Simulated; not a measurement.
# F3HSi: molecular dynamics

Aim: follow the molecule's vibrations and see whether its bonds hold. The start is relaxed first. Runs: 250 steps of 0.5 fs under a Langevin thermostat at 300 K; 250 steps of 0.25 fs under a Langevin thermostat, set from 3000 K to 9000 K by a schedule. SMILES of the start: F[SiH](F)F.

Program: an electronic-structure code. Level of theory: RKS PBE-D4/def2-SVP. These are calculated values, not measurements.

## Step 1: The starting structure

Bond lengths: Si1–H2 1.460 Å, Si1–F3 1.590 Å, Si1–F4 1.589 Å, Si1–F5 1.589 Å. Angles: H2–Si1–F3 109.5°, H2–Si1–F4 109.5°, H2–Si1–F5 109.5°, F3–Si1–F4 109.5°, F3–Si1–F5 109.5°, F4–Si1–F5 109.5°.

Structure file:

```xyz
5

Si    0.0000    0.0000    0.0000
H     0.0000    0.0000    1.4600
F     1.4994    0.0000   -0.5295
F    -0.7489    1.2974   -0.5295
F    -0.7489   -1.2974   -0.5295
```

## Step 2: Preparing the start

input.yaml

```yaml
crystal:
  periodic: [false, false, false]
  atoms:
    - { symbol: Si, position_ang: [0.0, 0.0, 0.0] }
    - { symbol: H, position_ang: [0.0, 0.0, 1.46] }
    - { symbol: F, position_ang: [1.4994, 0.0, -0.5295] }
    - { symbol: F, position_ang: [-0.7489, 1.2974, -0.5295] }
    - { symbol: F, position_ang: [-0.7489, -1.2974, -0.5295] }
basis:
  gaussian: { orbitals: def2-SVP }
hamiltonian:
  xc: pbe
  dispersion: d4
relax:
  f_tol: 0.02
  max_steps: 40
```

Launch:

```console
$ dft run input.yaml --threads 2 --pin off --max-ram 3072MiB --backend cpu --events-out ev --progress --plain --runs-dir out
```

The log of the run, cut to the lines that bear on the results:

```text
Warning: RAYON_NUM_THREADS=2 ignored (pool sized by the plan → 2); use --threads N
[...]
Functional definition: PBE
[...]
698 factors; their error is unknown
[...]
mean field -16028.46662008 eV, -589.0352838031 hartree, gradient 3.4e-5 eV, S^2 0.000000; 0 other end points of the search recorded, 0 dependent functions left out
[...]
reference -16028.46664484 eV, -589.0352847129 hartree; 21, 21 occupied and 44, 44 virtual orbitals, 698 factors
relax step   1: F+E_penalty+E_count = -16028.53795078 eV  Δ(F+E_penalty+E_count) = +0.000e0 eV  max|allowed force component| = 1.009e0 eV/Å  Δτ_max = 0.0000 Å  (23 SCF iters, accepted)
[...]
relax step   2: F+E_penalty+E_count = -16028.57294528 eV  Δ(F+E_penalty+E_count) = -3.499e-2 eV  max|allowed force component| = 6.840e-1 eV/Å  Δτ_max = 0.0249 Å  (26 SCF iters, accepted)
[...]
relax step   3: F+E_penalty+E_count = -16028.58690629 eV  Δ(F+E_penalty+E_count) = -1.396e-2 eV  max|allowed force component| = 1.160e-2 eV/Å  Δτ_max = 0.0172 Å  (26 SCF iters, accepted)
698 factors; their error is unknown
[...]
mean field -16028.51578461 eV, -589.0370905663 hartree, gradient 1.0e-5 eV, S^2 0.000000; 1 other end points of the search recorded, 0 dependent functions left out
[...]
reference -16028.51580918 eV, -589.0370914693 hartree; 21, 21 occupied and 44, 44 virtual orbitals, 698 factors
Total energy: -16028.58693086 eV, -589.0397051427 hartree
Atom 0 at     0.000250    -0.000000     0.023407 Å, force     0.002834     0.000000    -0.002922 eV/Å
Atom 1 at     0.000140    -0.000000     1.502102 Å, force    -0.000259    -0.000000     0.005277 eV/Å
Atom 2 at     1.508916     0.000000    -0.551134 Å, force     0.011601     0.000000    -0.000298 eV/Å
Atom 3 at    -0.753853     1.306459    -0.551438 Å, force    -0.007088     0.011516    -0.001028 eV/Å
Atom 4 at    -0.753853    -1.306459    -0.551438 Å, force    -0.007088    -0.011516    -0.001028 eV/Å
Dipole moment:    -0.000181    -0.000000     0.283274 e Å
```

It took 1.4 s on 2 threads of Intel Xeon 6975P-C (Granite Rapids), shared host; peak memory 0.13 GiB.

Relaxation path:

| step | energy from step 1 (eV) | largest force component (eV/Å) |
| --- | --- | --- |
| 1 | 0.0000 | 1.0088 |
| 2 | -0.0350 | 0.6840 |
| 3 | -0.0490 | 0.0116 |

Step 1 is the start.

After: Bond lengths: Si1–H2 1.479 Å, Si1–F3 1.614 Å, Si1–F4 1.614 Å, Si1–F5 1.614 Å. Angles: H2–Si1–F3 110.9°, H2–Si1–F4 110.9°, H2–Si1–F5 110.9°, F3–Si1–F4 108.0°, F3–Si1–F5 108.0°, F4–Si1–F5 108.1°.

## Step 3: Run 1

250 steps of 0.5 fs under a Langevin thermostat at 300 K, from the relaxed start.

input.yaml

```yaml
crystal:
  periodic: [false, false, false]
  atoms:
    - { symbol: Si, position_ang: [0.00025, 0.0, 0.023407] }
    - { symbol: H, position_ang: [0.00014, 0.0, 1.502102] }
    - { symbol: F, position_ang: [1.508916, 0.0, -0.551134] }
    - { symbol: F, position_ang: [-0.753853, 1.306459, -0.551438] }
    - { symbol: F, position_ang: [-0.753853, -1.306459, -0.551438] }
basis:
  gaussian: { orbitals: def2-SVP }
hamiltonian:
  xc: pbe
  dispersion: d4
md:
  timestep: 0.5
  n_steps: 250
  ensemble: nvt_langevin
  temperature: 300.0
  initial_velocities: maxwell_boltzmann
  seed: 666002
  friction: 0.05
```

Launch:

```console
$ dft run input.yaml --threads 2 --pin off --max-ram 3072MiB --backend cpu --events-out ev --progress --plain --runs-dir out
```

The log of the run, cut to the lines that bear on the results:

```text
Warning: RAYON_NUM_THREADS=2 ignored (pool sized by the plan → 2); use --threads N
[...]
[... 1 set-up line as earlier in the session ...]
[...]
698 factors; their error is unknown
[...]
mean field -16028.51578465 eV, -589.0370905677 hartree, gradient 2.3e-5 eV, S^2 0.000000; 0 other end points of the search recorded, 0 dependent functions left out
[...]
reference -16028.51580922 eV, -589.0370914706 hartree; 21, 21 occupied and 44, 44 virtual orbitals, 698 factors
md step     0: t =     0.00 fs  T =   240.0 K  F+E_penalty+E_count = -16028.58690633 eV  E_kin = 0.155112 eV  (24 SCF iters)
[...]
md step    29: t =    14.50 fs  T =   239.5 K  F+E_penalty+E_count = -16028.50565275 eV  E_kin = 0.154767 eV  (28 SCF iters)
[...]
md step    58: t =    29.00 fs  T =   327.5 K  F+E_penalty+E_count = -16028.51711509 eV  E_kin = 0.211675 eV  (28 SCF iters)
[...]
md step    87: t =    43.50 fs  T =   215.3 K  F+E_penalty+E_count = -16028.50756173 eV  E_kin = 0.139139 eV  (27 SCF iters, 3 dispersion substeps)
[...]
md step   116: t =    58.00 fs  T =   391.8 K  F+E_penalty+E_count = -16028.51787206 eV  E_kin = 0.253236 eV  (28 SCF iters, 3 dispersion substeps)
md step   117: t =    58.50 fs  T =   352.5 K  F+E_penalty+E_count = -16028.52063167 eV  E_kin = 0.227804 eV  (28 SCF iters, 3 dispersion substeps)
md step   118: t =    59.00 fs  T =   322.7 K  F+E_penalty+E_count = -16028.52095616 eV  E_kin = 0.208539 eV  (27 SCF iters, 3 dispersion substeps)
```

## Step 4: The output, continued: dynamics from the start

The log, continued, cut to the lines that bear on the results:

```text
md step   119: t =    59.50 fs  T =   247.2 K  F+E_penalty+E_count = -16028.51870846 eV  E_kin = 0.159741 eV  (28 SCF iters, 3 dispersion substeps)
[...]
md step   152: t =    76.00 fs  T =   209.6 K  F+E_penalty+E_count = -16028.39514041 eV  E_kin = 0.135437 eV  (28 SCF iters)
[...]
md step   185: t =    92.50 fs  T =   374.4 K  F+E_penalty+E_count = -16028.40819651 eV  E_kin = 0.241956 eV  (28 SCF iters)
[...]
md step   218: t =   109.00 fs  T =   432.5 K  F+E_penalty+E_count = -16028.40664358 eV  E_kin = 0.279512 eV  (28 SCF iters)
[...]
md step   249: t =   124.50 fs  T =   297.0 K  F+E_penalty+E_count = -16028.40903822 eV  E_kin = 0.191946 eV  (28 SCF iters)
[...]
md step   250: t =   125.00 fs  T =   315.6 K  F+E_penalty+E_count = -16028.40367127 eV  E_kin = 0.203983 eV  (24 SCF iters)
Total energy: -16028.40369512 eV, -589.0329713535 hartree
Atom 0 at     0.177798    -0.008036     0.111691 Å, force     1.047065    -0.628020    -0.688943 eV/Å
Atom 1 at     0.415868    -0.187503     1.555707 Å, force    -0.224962    -0.318282     0.106359 eV/Å
Atom 2 at     1.685818     0.263449    -0.494766 Å, force    -1.041436     0.383243     0.201164 eV/Å
Atom 3 at    -0.970317     1.105589    -0.054426 Å, force     0.180162     0.475786    -0.178997 eV/Å
Atom 4 at    -0.346664    -1.236866    -0.821082 Å, force     0.039171     0.087273     0.560417 eV/Å
Dipole moment:    -0.003725     0.006316     0.295127 e Å
```

Wall time 87 s (2 threads of Intel Xeon 6975P-C (Granite Rapids), shared host); peak memory 0.12 GiB.

## Step 5: Frames and traces

One step in 18; energies are changes from step 0:

| time (fs) | T (K) | potential energy change (meV/atom) |
| --- | --- | --- |
| 0.0 | 240 | 0.0 |
| 9.0 | 160 | 14.2 |
| 18.0 | 453 | 11.5 |
| 27.0 | 304 | 15.9 |
| 36.0 | 343 | 6.1 |
| 45.0 | 242 | 13.8 |
| 54.0 | 184 | 15.2 |
| 63.0 | 283 | 20.2 |
| 72.0 | 232 | 29.6 |
| 81.0 | 439 | 22.9 |
| 90.0 | 392 | 33.1 |
| 99.0 | 282 | 21.7 |
| 108.0 | 441 | 34.4 |
| 117.0 | 321 | 32.7 |
| 125.0 | 316 | 36.6 |

time (fs), T (K) and a bar:
```
      0.0        240 ########
      5.5        171 ##
     11.0        148 
     16.5        417 #######################
     21.5        248 ########
     27.0        304 #############
     32.5        503 ##############################
     38.0        309 ##############
     43.5        215 ######
     49.0        397 #####################
     54.5        225 #######
     60.0        239 ########
     65.0        335 ################
     70.5        231 #######
     76.0        210 #####
     81.5        412 ######################
     87.0        467 ###########################
     92.5        374 ###################
     98.0        323 ###############
    103.5        318 ##############
    108.5        409 ######################
    114.0        351 #################
    119.5        298 #############
    125.0        316 ##############
```

## Step 6: Positions and forces

Positions (Å) and forces (eV/Å):

```xyz
5
time_fs=15.5 T=369 dE=0.0736
Si    0.005   -0.016    0.054   -0.599    0.619   -0.467
H    -0.051   -0.116    1.567    0.136    0.121   -0.670
F     1.530    0.055   -0.531   -0.698   -0.021    0.350
F    -0.815    1.325   -0.494    0.818   -1.188    0.558
F    -0.734   -1.318   -0.598    0.343    0.470    0.230
5
time_fs=31.0 T=491 dE=0.0501
Si   -0.039    0.002    0.080    0.704   -1.830    0.018
H    -0.061   -0.286    1.538   -0.041    0.344   -0.074
F     1.486    0.138   -0.454   -0.168    0.058    0.112
F    -0.822    1.295   -0.392   -0.614    0.883   -0.173
F    -0.681   -1.314   -0.644    0.119    0.545    0.117
5
time_fs=47.0 T=305 dE=0.0575
Si   -0.043   -0.011    0.124    0.193    0.470   -0.392
H    -0.164   -0.067    1.585    0.179   -0.341    0.225
F     1.458    0.241   -0.421    0.072   -0.184    0.255
F    -0.899    1.256   -0.348   -0.390    0.579   -0.164
F    -0.642   -1.263   -0.681   -0.055   -0.524    0.075
5
time_fs=62.5 T=200 dE=0.1011
Si    0.001    0.009    0.130   -0.006   -0.797   -1.329
H    -0.095   -0.233    1.533    0.322   -0.096    1.130
F     1.483    0.304   -0.465   -0.340   -0.137    0.316
F    -0.963    1.206   -0.273   -0.401    1.073   -0.171
F    -0.657   -1.264   -0.635    0.425   -0.044    0.053
5
time_fs=78.0 T=208 dE=0.1762
Si    0.060   -0.006    0.106   -2.588    0.593    0.433
H     0.129   -0.333    1.519    0.158    0.157    0.650
F     1.510    0.292   -0.440    1.017    0.280   -0.753
F    -1.017    1.206   -0.218    1.154   -0.421    0.260
F    -0.693   -1.252   -0.564    0.259   -0.608   -0.591
5
time_fs=94.0 T=379 dE=0.1739
Si    0.081   -0.004    0.155    0.954    0.267   -1.191
H     0.413   -0.136    1.583   -0.383   -0.219    0.203
F     1.592    0.257   -0.508   -1.647   -0.016    0.330
F    -1.016    1.171   -0.123    0.702   -0.117    0.176
F    -0.583   -1.259   -0.642    0.375    0.086    0.482
5
time_fs=109.5 T=468 dE=0.1843
Si    0.154   -0.015    0.118   -1.333    0.449    1.307
H     0.108   -0.303    1.577    0.461    0.019   -0.117
F     1.604    0.225   -0.494    0.628    0.607   -0.154
F    -0.978    1.137   -0.073    0.690    0.324   -0.219
F    -0.444   -1.226   -0.697   -0.445   -1.399   -0.817
5
time_fs=125.0 T=316 dE=0.1832
Si    0.178   -0.008    0.112    1.047   -0.628   -0.689
H     0.416   -0.188    1.556   -0.225   -0.318    0.106
F     1.686    0.263   -0.495   -1.041    0.383    0.201
F    -0.970    1.106   -0.054    0.180    0.476   -0.179
F    -0.347   -1.237   -0.821    0.039    0.087    0.560
```

Reading of run 1. Against a set 300 K the second half averages 336 K with a spread of 79 K. No bond forms or breaks.

## Step 7: Run 2

250 steps of 0.25 fs under a Langevin thermostat, set from 3000 K to 9000 K by a schedule, from the relaxed start.

input.yaml: that of step 3 with these lines changed.

```diff
@@ -14,8 +14,11 @@
 md:
-  timestep: 0.5
+  timestep: 0.25
   n_steps: 250
   ensemble: nvt_langevin
-  temperature: 300.0
+  temperature: 3000.0
   initial_velocities: maxwell_boltzmann
-  seed: 666002
-  friction: 0.05
+  seed: 956700
+  friction: 0.001
+  temperature_schedule:
+    - { n_steps: 62, end_temperature: 3000.0 }
+    - { n_steps: 188, end_temperature: 9000.0 }
```

Launch:

```console
$ dft run input.yaml --threads 2 --pin off --max-ram 3072MiB --backend cpu --events-out ev --progress --plain --runs-dir out
```

The log of the run, cut to the lines that bear on the results:

```text
Warning: RAYON_NUM_THREADS=2 ignored (pool sized by the plan → 2); use --threads N
[...]
[... 1 set-up line as earlier in the session ...]
[...]
698 factors; their error is unknown
[...]
mean field -16028.51578465 eV, -589.0370905677 hartree, gradient 2.3e-5 eV, S^2 0.000000; 0 other end points of the search recorded, 0 dependent functions left out
[...]
reference -16028.51580922 eV, -589.0370914706 hartree; 21, 21 occupied and 44, 44 virtual orbitals, 698 factors
md step     0: t =     0.00 fs  T =  2400.0 K (target 3000.0 K)  F+E_penalty+E_count = -16028.58690633 eV  E_kin = 1.551120 eV  (24 SCF iters)
[...]
md step    19: t =     4.75 fs  T =  1258.7 K (target 3000.0 K)  F+E_penalty+E_count = -16027.83584419 eV  E_kin = 0.813485 eV  (27 SCF iters, 3 dispersion substeps)
[...]
md step    38: t =     9.50 fs  T =   906.3 K (target 3000.0 K)  F+E_penalty+E_count = -16027.50186292 eV  E_kin = 0.585773 eV  (28 SCF iters, 3 dispersion substeps)
[...]
md step    57: t =    14.25 fs  T =  2139.9 K (target 3000.0 K)  F+E_penalty+E_count = -16028.27481662 eV  E_kin = 1.383040 eV  (27 SCF iters, 3 dispersion substeps)
[...]
md step    74: t =    18.50 fs  T =  2090.9 K (target 3367.0 K)  F+E_penalty+E_count = -16028.25603896 eV  E_kin = 1.351363 eV  (28 SCF iters, 3 dispersion substeps)
md step    75: t =    18.75 fs  T =  2037.7 K (target 3398.9 K)  F+E_penalty+E_count = -16028.24374942 eV  E_kin = 1.316949 eV  (28 SCF iters, 3 dispersion substeps)
```

## Step 8: The output, continued: dynamics from the start

The log, continued, cut to the lines that bear on the results:

```text
md step    76: t =    19.00 fs  T =  2028.2 K (target 3430.9 K)  F+E_penalty+E_count = -16028.23053825 eV  E_kin = 1.310798 eV  (28 SCF iters, 3 dispersion substeps)
[...]
md step   100: t =    25.00 fs  T =   944.4 K (target 4196.8 K)  F+E_penalty+E_count = -16027.68408635 eV  E_kin = 0.610392 eV  (28 SCF iters, 3 dispersion substeps)
[...]
md step   124: t =    31.00 fs  T =   815.1 K (target 4962.8 K)  F+E_penalty+E_count = -16027.60544849 eV  E_kin = 0.526825 eV  (29 SCF iters, 3 dispersion substeps)
[...]
md step   148: t =    37.00 fs  T =  1530.3 K (target 5728.7 K)  F+E_penalty+E_count = -16028.16258907 eV  E_kin = 0.989054 eV  (27 SCF iters, 3 dispersion substeps)
[...]
md step   170: t =    42.50 fs  T =  1605.8 K (target 6430.9 K)  F+E_penalty+E_count = -16028.29409978 eV  E_kin = 1.037802 eV  (28 SCF iters, 3 dispersion substeps)
md step   171: t =    42.75 fs  T =  1578.9 K (target 6462.8 K)  F+E_penalty+E_count = -16028.28202246 eV  E_kin = 1.020475 eV  (28 SCF iters, 3 dispersion substeps)
```

## Step 9: The output, continued: dynamics from the start

Output, continued, cut to the lines that bear on the results:

```text
md step   172: t =    43.00 fs  T =  1652.3 K (target 6494.7 K)  F+E_penalty+E_count = -16028.26895226 eV  E_kin = 1.067867 eV  (27 SCF iters, 3 dispersion substeps)
[...]
md step   191: t =    47.75 fs  T =  1297.2 K (target 7101.1 K)  F+E_penalty+E_count = -16028.02789131 eV  E_kin = 0.838359 eV  (28 SCF iters, 3 dispersion substeps)
[...]
md step   210: t =    52.50 fs  T =  1231.8 K (target 7707.4 K)  F+E_penalty+E_count = -16028.07533188 eV  E_kin = 0.796104 eV  (28 SCF iters, 3 dispersion substeps)
[...]
md step   229: t =    57.25 fs  T =  1427.0 K (target 8313.8 K)  F+E_penalty+E_count = -16028.23636091 eV  E_kin = 0.922246 eV  (27 SCF iters, 3 dispersion substeps)
[...]
md step   248: t =    62.00 fs  T =  1345.9 K (target 8920.2 K)  F+E_penalty+E_count = -16028.36424882 eV  E_kin = 0.869834 eV  (28 SCF iters, 3 dispersion substeps)
md step   249: t =    62.25 fs  T =  1362.8 K (target 8952.1 K)  F+E_penalty+E_count = -16028.36451939 eV  E_kin = 0.880795 eV  (24 SCF iters, 3 dispersion substeps)
[...]
md step   250: t =    62.50 fs  T =  1310.6 K (target 8984.0 K)  F+E_penalty+E_count = -16028.36310927 eV  E_kin = 0.847018 eV  (24 SCF iters, 3 dispersion substeps)
Total energy: -16028.36313341 eV, -589.0314807380 hartree
Atom 0 at     0.289152    -0.008528     0.031010 Å, force    -0.418534    -3.242779    -1.426237 eV/Å
Atom 1 at     0.669821    -0.116116     1.438337 Å, force     0.302750    -0.090337     0.249946 eV/Å
Atom 2 at     1.475773     0.423540    -0.972604 Å, force     0.025736     0.286579     0.186976 eV/Å
Atom 3 at    -0.945065     0.990478    -0.045296 Å, force    -0.597822     0.612099    -0.237086 eV/Å
Atom 4 at    -0.209269    -1.526960    -0.619533 Å, force     0.687870     2.434438     1.226402 eV/Å
Dipole moment:     0.115235     0.118196     0.327864 e Å
```

Wall time 88 s (2 threads of Intel Xeon 6975P-C (Granite Rapids), shared host); peak memory 0.13 GiB.

## Step 10: The trajectory

The trajectory, every 10 steps (energies from step 0):

| time (fs) | T (K) | potential energy change (meV/atom) |
| --- | --- | --- |
| 0.0 | 2400 | 0.0 |
| 2.5 | 2058 | 47.4 |
| 5.0 | 1177 | 162.1 |
| 7.5 | 666 | 242.7 |
| 10.0 | 1072 | 199.7 |
| 12.5 | 1828 | 103.6 |
| 15.0 | 2141 | 54.6 |
| 17.5 | 2154 | 57.8 |
| 20.0 | 1937 | 84.2 |
| 22.5 | 1420 | 131.2 |
| 25.0 | 944 | 180.6 |
| 27.5 | 763 | 201.4 |
| 30.0 | 745 | 203.9 |
| 32.5 | 922 | 175.8 |
| 35.0 | 1164 | 126.3 |
| 37.5 | 1620 | 75.9 |
| 40.0 | 1921 | 47.8 |
| 42.5 | 1606 | 58.6 |
| 45.0 | 1443 | 87.9 |
| 47.5 | 1287 | 110.9 |
| 50.0 | 1345 | 111.2 |
| 52.5 | 1232 | 102.3 |
| 55.0 | 1355 | 87.7 |
| 57.5 | 1443 | 68.2 |
| 60.0 | 1408 | 52.5 |
| 62.5 | 1311 | 44.8 |

time (fs), T (K) and a bar:
```
      0.0       2400 ##############################
      2.8       1954 ######################
      5.5       1029 ######
      8.2        665 
     10.8       1386 ############
     13.5       2023 #######################
     16.2       2246 ###########################
     19.0       2028 ########################
     21.8       1527 ###############
     24.5       1061 #######
     27.2        775 ##
     30.0        745 #
     32.5        922 ####
     35.2       1247 ##########
     38.0       1683 ##################
     40.8       1867 #####################
     43.5       1573 ################
     46.2       1354 ############
     49.0       1329 ###########
     51.8       1236 ##########
     54.2       1328 ###########
     57.0       1388 ############
     59.8       1475 ##############
     62.5       1311 ###########
```

## Step 11: Frames from the trajectory

Positions (Å) and forces (eV/Å):

```xyz
5
time_fs=7.8 T=675 dE=1.2206
Si   -0.017   -0.042   -0.060    5.154    7.486    6.303
H     0.087   -0.240    1.422   -0.110    0.504   -0.074
F     1.468    0.052   -0.565    1.652    0.222   -1.024
F    -0.785    1.254   -0.461   -1.162    1.814   -0.771
F    -0.645   -1.237   -0.490   -5.534  -10.025   -4.434
5
time_fs=15.5 T=2190 dE=0.2607
Si    0.041    0.018   -0.045   -0.734   -3.371    1.931
H     0.146   -0.198    1.390    0.050    0.324    0.639
F     1.486    0.132   -0.618    1.883    0.321   -1.231
F    -0.840    1.246   -0.393   -1.387    1.994   -0.898
F    -0.654   -1.388   -0.514    0.189    0.733   -0.442
5
time_fs=23.5 T=1187 dE=0.7645
Si    0.106    0.041    0.002   -2.118   -2.383   -0.327
H     0.234    0.062    1.536    0.051   -0.249   -0.983
F     1.559    0.228   -0.719   -0.826   -0.142    0.156
F    -0.916    1.297   -0.345    0.916   -1.136   -0.108
F    -0.672   -1.536   -0.568    1.977    3.910    1.262
5
time_fs=31.2 T=875 dE=0.9675
Si    0.123    0.000    0.022   -1.197   -0.293   -3.394
H     0.363    0.150    1.443    0.106   -0.517    0.668
F     1.597    0.306   -0.789   -2.443   -0.686    1.067
F    -0.963    1.295   -0.293    1.681   -2.279    0.134
F    -0.612   -1.553   -0.590    1.853    3.776    1.525
5
time_fs=39.0 T=1828 dE=0.2749
Si    0.126   -0.056   -0.015    0.645    1.871   -0.389
H     0.436   -0.111    1.472   -0.175   -0.128   -0.700
F     1.559    0.343   -0.835   -2.139   -0.700    0.941
F    -0.959    1.227   -0.248    1.379   -1.929    0.057
F    -0.480   -1.477   -0.553    0.290    0.886    0.091
5
time_fs=47.0 T=1249 dE=0.5424
Si    0.154   -0.078   -0.048    2.204    5.489    2.707
H     0.481   -0.429    1.342    0.140    0.629    0.459
F     1.475    0.365   -0.859    0.038    0.097   -0.218
F    -0.921    1.132   -0.202    0.172   -0.469   -0.066
F    -0.320   -1.405   -0.504   -2.554   -5.745   -2.882
5
time_fs=54.8 T=1348 dE=0.4470
Si    0.222   -0.014   -0.033    0.113   -3.969    3.105
H     0.603   -0.488    1.353   -0.021    0.998   -0.156
F     1.432    0.383   -0.887    2.702    1.306   -1.926
F    -0.905    1.033   -0.134   -2.127    2.054   -0.214
F    -0.233   -1.464   -0.546   -0.667   -0.390   -0.809
5
time_fs=62.5 T=1311 dE=0.2238
Si    0.289   -0.009    0.031   -0.418   -3.243   -1.426
H     0.670   -0.116    1.438    0.303   -0.090    0.250
F     1.476    0.423   -0.973    0.026    0.287    0.187
F    -0.945    0.991   -0.045   -0.598    0.612   -0.237
F    -0.209   -1.527   -0.620    0.688    2.434    1.226
```

Reading of run 2. Under a schedule from 3000 to 9000 K over 62 fs, the atoms average 1456 K over the last tenth of the run. Such a rate, of order 10^17 K/s, is far beyond any furnace or quench, and the atoms lag the set-point. The bonds all hold.

## Step 12: Outcome

| quantity | value |
| --- | --- |
| relaxation of the start | 2 moves, 0.049 eV lower |
| run 1: length | 250 steps of 0.5 fs |
| run 1: temperature, first and last step | 240 and 316 K |
| run 1: temperature, second half | mean 336 K, from 166 to 532 K |
| run 1: potential energy, second half | +29 meV/atom from this run's first step |
| run 1: bonds formed or broken | 0 |
| run 2: length | 250 steps of 0.25 fs |
| run 2: temperature, first and last step | 2400 and 1311 K |
| run 2: temperature, second half | mean 1397 K, from 864 to 1921 K |
| run 2: potential energy, second half | +91 meV/atom from this run's first step |
| run 2: bonds formed or broken | 0 |

In words: Mean temperatures of the second halves: 336 K, 1397 K. No bond formed or broke in any run. Averages from a run of 62 fs with 5 atoms are rough. The nuclei move classically, without zero-point motion, which matters most for hydrogen.
